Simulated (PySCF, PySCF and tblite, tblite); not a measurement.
# C₆H₁₁NO: a path driven as rotation about a bond, and NMR exchange

How fast is rotation about a bond in C₆H₁₁NO (`CC(=O)/C=C/N(C)C`), and when do the exchanging lines merge?

Computed with tblite 0.8.0 (tight binding) and PySCF 2.14.0 (DFT, with response routines of our own); each step states its level. Atoms count from 0 throughout.

### 1 The molecule as given

19 atoms, charge 0, multiplicity 1; geometry from: force field or distance geometry start.

Bonds of the start (Å): C0–C1 1.51, C0–H10 1.08, C0–H8 1.09, C0–H9 1.08, C1–C3 1.49, C1–O2 1.24, C3–C4 1.35, C3–H11 1.07, C4–H12 1.09, C4–N5 1.39, C6–H13 1.09, C6–H14 1.09, C6–H15 1.08, C7–H16 1.10, C7–H17 1.08, C7–H18 1.10, N5–C6 1.46, N5–C7 1.46.

### 2 GFN2-xTB relaxation, start minimum

The job: settings as JSON, then the geometry in Å.

```
{"job": {"xc": "GFN2-xTB", "basis": "xTB", "kind": "relax"}, "charge": 0, "multiplicity": 1}
C      3.463500     0.379100    -0.140300
C      2.237300    -0.506200    -0.131400
O      2.355800    -1.732500    -0.243000
C      0.918100     0.164700     0.013300
C     -0.204600    -0.569600     0.112800
N     -1.523400    -0.137300     0.244400
C     -2.618500    -1.093200     0.117600
C     -1.902000     1.268000     0.084600
H      3.244600     1.347900     0.319800
H      3.773700     0.531500    -1.168100
H      4.253000    -0.091600     0.435000
H      0.905200     1.233700     0.061900
H     -0.133400    -1.655000     0.081700
H     -3.508000    -0.742500     0.644300
H     -2.355700    -2.056200     0.560700
H     -2.873200    -1.245300    -0.921500
H     -1.819000     1.563200    -0.966900
H     -1.279500     1.914900     0.689000
H     -2.943500     1.435700     0.403400
```

Started as:

```console
$ OMP_NUM_THREADS=1 python ens_run.py task.json out
```

This one command runs the whole study; its stages follow in the order run.

The program printed:

```text
step      E/eV     max force
  0    -691.59806    1.961
  1    -691.65762    1.372
  2    -691.68357    0.474
  3    -691.69938    0.376
  4    -691.71742    0.318
  5    -691.72367    0.223
  6    -691.73021    0.197
  7    -691.73578    0.221
  8    -691.74027    0.152
  9    -691.74365    0.148
 10    -691.74676    0.143
 11    -691.74926    0.126
 12    -691.75110    0.100
 13    -691.75253    0.077
 14    -691.75394    0.114
 15    -691.75531    0.101
 16    -691.75636    0.069
 17    -691.75710    0.057
 18    -691.75778    0.075
 19    -691.75849    0.084
 20    -691.75919    0.061
 21    -691.75981    0.056
 22    -691.76042    0.075
 23    -691.76119    0.096
 24    -691.76203    0.101
 25    -691.76270    0.073
 26    -691.76322    0.052
 27    -691.76383    0.070
 28    -691.76477    0.097
 29    -691.76624    0.148
 30    -691.76826    0.176
 31    -691.77077    0.165
 32    -691.77342    0.123
 33    -691.77543    0.088
 34    -691.77660    0.071
 35    -691.77759    0.068
 36    -691.77853    0.175
 37    -691.77916    0.136
 38    -691.77997    0.064
 39    -691.78058    0.043
 40    -691.78104    0.037
 41    -691.78145    0.043
 42    -691.78174    0.039
 43    -691.78199    0.032
 44    -691.78231    0.034
 45    -691.78259    0.037
 46    -691.78284    0.033
 47    -691.78311    0.041
 48    -691.78345    0.050
 49    -691.78390    0.061
 50    -691.78443    0.070
 51    -691.78505    0.064
 52    -691.78580    0.066
 53    -691.78670    0.069
 54    -691.78766    0.080
 55    -691.78848    0.068
 56    -691.78908    0.054
 57    -691.78947    0.043
 58    -691.78972    0.035
 59    -691.78985    0.043
 60    -691.79001    0.041
 61    -691.79010    0.031
 62    -691.79021    0.021
 63    -691.79030    0.023
 64    -691.79043    0.025
 65    -691.79053    0.026
 66    -691.79061    0.020
 67    -691.79070    0.027
 68    -691.79080    0.029
 69    -691.79092    0.028
 70    -691.79103    0.024
 71    -691.79112    0.022
 72    -691.79120    0.023
 73    -691.79128    0.022
 74    -691.79138    0.031
 75    -691.79150    0.031
 76    -691.79163    0.030
 77    -691.79174    0.027
 78    -691.79183    0.021
 79    -691.79192    0.025
 80    -691.79202    0.026
 81    -691.79215    0.026
 82    -691.79228    0.025
 83    -691.79240    0.024
 84    -691.79250    0.027
 85    -691.79263    0.026
 86    -691.79279    0.031
 87    -691.79299    0.027
 88    -691.79309    0.025
 89    -691.79316    0.019
 90    -691.79321    0.018
 91    -691.79325    0.014
 92    -691.79330    0.020
 93    -691.79334    0.027
 94    -691.79337    0.015
 95    -691.79340    0.014
 96    -691.79345    0.021
 97    -691.79351    0.033
 98    -691.79362    0.042
 99    -691.79374    0.038
100    -691.79386    0.025
101    -691.79393    0.021
102    -691.79398    0.034
103    -691.79404    0.026
104    -691.79412    0.021
105    -691.79423    0.020
106    -691.79427    0.019
107    -691.79435    0.017
108    -691.79441    0.021
109    -691.79448    0.014
110    -691.79452    0.013
111    -691.79455    0.011
112    -691.79457    0.011
113    -691.79459    0.009
114    -691.79460    0.009
115    -691.79462    0.009
116    -691.79463    0.009
117    -691.79465    0.010
118    -691.79468    0.011
119    -691.79471    0.011
120    -691.79473    0.011
121    -691.79475    0.010
122    -691.79476    0.009
123    -691.79478    0.008
124    -691.79480    0.007
125    -691.79481    0.007
126    -691.79482    0.007
127    -691.79483    0.006
128    -691.79483    0.004
129    -691.79484    0.004
130    -691.79484    0.002
```

Gain 0.197 eV; displacement 0.28 Å root mean square.

### 3 Relaxed scan, rotation

The job: settings as JSON, then the geometry in Å.

```
{"job": {"xc": "GFN2-xTB", "basis": "xTB", "coordinate": [["t", [3, 4, 5, 6], 0.25], ["t", [3, 4, 5, 7], 0.25], ["t", [12, 4, 5, 6], 0.25], ["t", [12, 4, 5, 7], 0.25]], "kind": "drive"}, "charge": 0, "multiplicity": 1}
C      3.379623     0.401381    -0.124386
C      2.185582    -0.519198     0.044047
O      2.322051    -1.722520     0.193706
C      0.900905     0.145506     0.006049
C     -0.230514    -0.587078     0.129798
N     -1.502631    -0.156389     0.161327
C     -2.604461    -1.079782     0.093846
C     -1.824820     1.237636    -0.011432
H      3.388348     1.142593     0.672333
H      3.311324     0.923073    -1.076921
H      4.300040    -0.174977    -0.092065
H      0.893019     1.214408    -0.131047
H     -0.100109    -1.656369     0.243641
H     -3.345931    -0.836419     0.859260
H     -2.250159    -2.093933     0.262253
H     -3.093889    -1.038904    -0.885448
H     -1.763293     1.540993    -1.062196
H     -1.137126     1.850678     0.569560
H     -2.837763     1.418552     0.345138
```

The program printed:

```text
point  coordinate     E/eV
  0     10.300     -691.75589
  1     24.900     -691.65888
  2     39.400     -691.53339
  3     54.700     -691.36518
  4     70.200     -691.23726
  5     85.700     -691.17490
  6    101.400     -691.20038
  7    116.900     -691.28088
  8    132.400     -691.43844
  9    147.300     -691.59687
 10    161.800     -691.74000
 11    176.000     -691.78830
```

The highest point is number 5, 13.4 kcal/mol above the first.

### 4 Nudged elastic band, leg 1

Changed since step 3:

```diff
@@ -1,2 +1,2 @@
-{"job": {"xc": "GFN2-xTB", "basis": "xTB", "coordinate": [["t", [3, 4, 5, 6], 0.25], ["t", [3, 4, 5, 7], 0.25], ["t", [12, 4, 5, 6], 0.25], ["t", [12, 4, 5, 7], 0.25]], "kind": "drive"}, "charge": 0, "multiplicity": 1}
+{"job": {"xc": "GFN2-xTB", "basis": "xTB", "kind": "neb"}, "charge": 0, "multiplicity": 1}
 C      3.379623     0.401381    -0.124386
```

The program printed:

```text
image   E - E0 / eV
  0       0.0000
  1       0.0925
  2       0.4179
  3       0.6202
  4       0.3363
  5       0.0676
  6       0.0001
```

The highest point is number 3, 14.3 kcal/mol above the first.

### 5 Saddle search, leg 1

The job: settings as JSON, then the geometry in Å.

```
{"job": {"xc": "GFN2-xTB", "basis": "xTB", "kind": "saddle"}, "charge": 0, "multiplicity": 1}
C      3.428635     0.175465     0.215722
C      2.186505    -0.497877    -0.318104
O      2.217165    -1.297665    -1.226775
C      0.933551    -0.069760     0.329012
C     -0.240544    -0.199834    -0.285133
N     -1.456104     0.242554     0.285809
C     -2.279175    -0.882666     0.695905
C     -2.166235     1.123706    -0.623084
H      3.440520     0.156520     1.302102
H      3.428229     1.216710    -0.105742
H      4.316998    -0.311748    -0.176586
H      0.995511     0.396585     1.300215
H     -0.274407    -0.635702    -1.286455
H     -3.148816    -0.506078     1.233076
H     -1.703465    -1.522020     1.362294
H     -2.628129    -1.483695    -0.158044
H     -2.486878     0.624252    -1.549654
H     -1.516625     1.958911    -0.881658
H     -3.046737     1.512342    -0.112901
```

The program printed:

```text
step      E/eV     max force
  0    -691.17466   0.0483
  1    -691.17515   0.0590
  2    -691.17504   0.1525
  3    -691.17564   0.0457
  4    -691.17630   0.0898
  5    -691.17614   0.0153
  6    -691.17652   0.0158
  7    -691.17726   0.0329
  8    -691.17827   0.0439
  9    -691.17925   0.0411
 10    -691.18057   0.0301
 11    -691.18203   0.0352
 12    -691.18278   0.0685
 13    -691.18248   0.0064
 14    -691.18286   0.0193
 15    -691.18308   0.0194
 16    -691.18314   0.0051
 17    -691.18314   0.0000
lowest wavenumbers (cm-1): -165.2 48.8 102.9 117.3 127.6 210.9
```

Point group Cs; 1 imaginary mode, 165i cm⁻¹, carried by C3, H12, H11, C4. Steps downhill from it reached both ends.

### 6 Saddle search, other pyramid

The job: settings as JSON, then the geometry in Å.

```
{"job": {"xc": "GFN2-xTB", "basis": "xTB", "kind": "saddle"}, "charge": 0, "multiplicity": 1}
C      3.445702     0.081922     0.278787
C      2.184812    -0.368910    -0.417163
O      2.196919    -1.068890    -1.404920
C      0.941879     0.116545     0.209689
C     -0.253682    -0.193262    -0.284944
N     -1.463262     0.258805     0.296306
C     -1.522798     1.709977     0.264951
C     -1.588725    -0.249157     1.651539
H      3.437691    -0.268045     1.309175
H      3.485601     1.169348     0.291208
H      4.320060    -0.310031    -0.233502
H      1.025524     0.736310     1.089350
H     -0.319901    -0.822132    -1.176728
H     -2.482968     2.028009     0.668786
H     -1.448047     2.043986    -0.768743
H     -0.718116     2.182759     0.848642
H     -0.787910     0.108081     2.316978
H     -1.561878    -1.337376     1.624428
H     -2.548874     0.069034     2.055297
```

The program printed:

```text
step      E/eV     max force
  0    -691.04761   0.4232
  1    -691.08831   0.0907
  2    -691.09485   0.1502
  3    -691.09645   0.0273
  4    -691.09347   0.1665
  5    -691.09703   0.0124
  6    -691.09731   0.0071
  7    -691.09732   0.0000
lowest wavenumbers (cm-1): -247.9 44.4 104.8 126.9 129.8 212.8
```

Point group Cs; 1 imaginary mode, 248i cm⁻¹, carried by H12, C3, H11, C4. Steps downhill from it reached both ends.

### 7 Shieldings, start: PBE0/pcSseg-1

The job: settings as JSON, then the geometry in Å.

```
{"job": {"kind": "nmr", "xc": "PBE0", "basis": "pcSseg-1", "pop": false}, "charge": 0, "multiplicity": 1}
C      3.379623     0.401381    -0.124386
C      2.185582    -0.519198     0.044047
O      2.322051    -1.722520     0.193706
C      0.900905     0.145506     0.006049
C     -0.230514    -0.587078     0.129798
N     -1.502631    -0.156389     0.161327
C     -2.604461    -1.079782     0.093846
C     -1.824820     1.237636    -0.011432
H      3.388348     1.142593     0.672333
H      3.311324     0.923073    -1.076921
H      4.300040    -0.174977    -0.092065
H      0.893019     1.214408    -0.131047
H     -0.100109    -1.656369     0.243641
H     -3.345931    -0.836419     0.859260
H     -2.250159    -2.093933     0.262253
H     -3.093889    -1.038904    -0.885448
H     -1.763293     1.540993    -1.062196
H     -1.137126     1.850678     0.569560
H     -2.837763     1.418552     0.345138
```

The program printed:

```text
coarse grid: 15488 points
cycle   1  E = -364.5356559439  dE =  1.146e+00  |g| = 8.413e-01  |ddm| = 3.806e+00
cycle   2  E = -364.0293061825  dE =  5.063e-01  |g| = 1.749e+00  |ddm| = 3.958e+00
cycle   3  E = -364.6824357635  dE = -6.531e-01  |g| = 1.998e-01  |ddm| = 3.243e+00
cycle   4  E = -364.6910505554  dE = -8.615e-03  |g| = 8.039e-02  |ddm| = 2.573e-01
cycle   5  E = -364.6923708998  dE = -1.320e-03  |g| = 3.079e-02  |ddm| = 8.813e-02
cycle   6  E = -364.6925814503  dE = -2.106e-04  |g| = 8.424e-03  |ddm| = 3.075e-02
cycle   7  E = -364.6925957274  dE = -1.428e-05  |g| = 2.696e-03  |ddm| = 8.363e-03
cycle   8  E = -364.6925973517  dE = -1.624e-06  |g| = 7.384e-04  |ddm| = 3.980e-03
final grid: 148544 points
cycle   9  E = -364.7489373909  dE = -3.019e-05  |g| = 1.275e-02  |ddm| = 3.320e-02
cycle  10  E = -364.7488644482  dE =  7.294e-05  |g| = 2.322e-02  |ddm| = 3.256e-02
cycle  11  E = -364.7489705243  dE = -1.061e-04  |g| = 2.979e-03  |ddm| = 2.500e-02
cycle  12  E = -364.7489723588  dE = -1.835e-06  |g| = 2.166e-04  |ddm| = 3.124e-03
cycle  13  E = -364.7489723623  dE = -3.507e-09  |g| = 1.963e-04  |ddm| = 4.033e-04
cycle  14  E = -364.7489723712  dE = -8.812e-09  |g| = 3.441e-05  |ddm| = 1.765e-04
cycle  15  E = -364.7489723714  dE = -2.226e-10  |g| = 1.356e-05  |ddm| = 4.225e-05
converged SCF energy = -364.7489723714

GIAO shielding tensors (ppm)
atom      isotropic    diamagn.    paramagn.     s11        s22        s33       span
  0 C      154.606     251.816     -97.209    129.940    142.772    191.106     61.166
  1 C       -8.009     245.370    -253.378    -92.893    -37.058    105.924    198.817
  2 O     -213.575     404.028    -617.603   -685.621   -319.324    364.219   1049.840
  3 C       88.903     262.050    -173.147     12.306    104.333    150.070    137.765
  4 C       32.186     257.818    -225.633    -62.343     33.115    125.785    188.128
  5 N      173.054     332.722    -159.668    104.660    196.238    218.263    113.603
  6 C      140.610     244.167    -103.557    107.694    127.940    186.196     78.502
  7 C      149.987     247.949     -97.961    128.484    135.871    185.607     57.123
  8 H       29.557      29.574      -0.018     26.291     29.414     32.964      6.673
  9 H       29.535      29.766      -0.230     26.276     29.460     32.870      6.594
 10 H       30.005      27.367       2.639     26.735     28.299     34.982      8.247
 11 H       26.809      37.757     -10.948     22.613     24.433     33.380     10.768
 12 H       24.165      34.964     -10.799     20.936     22.930     28.630      7.694
 13 H       28.671      28.609       0.062     24.602     26.454     34.959     10.357
 14 H       28.635      29.696      -1.061     24.473     27.391     34.042      9.569
 15 H       28.564      28.709      -0.145     24.675     26.034     34.982     10.307
 16 H       29.038      31.172      -2.134     25.545     26.245     35.325      9.780
 17 H       28.698      32.114      -3.416     24.475     27.577     34.042      9.567
 18 H       29.187      30.233      -1.046     24.650     28.059     34.853     10.203
```

Wall time 26 s (1 thread of Arm Neoverse V1, shared host); peak memory 0.86 GiB.

In short: HOMO -5.98 eV, LUMO -0.46 eV; dipole 5.35 D.

(Part 1 of 2 ends here.)
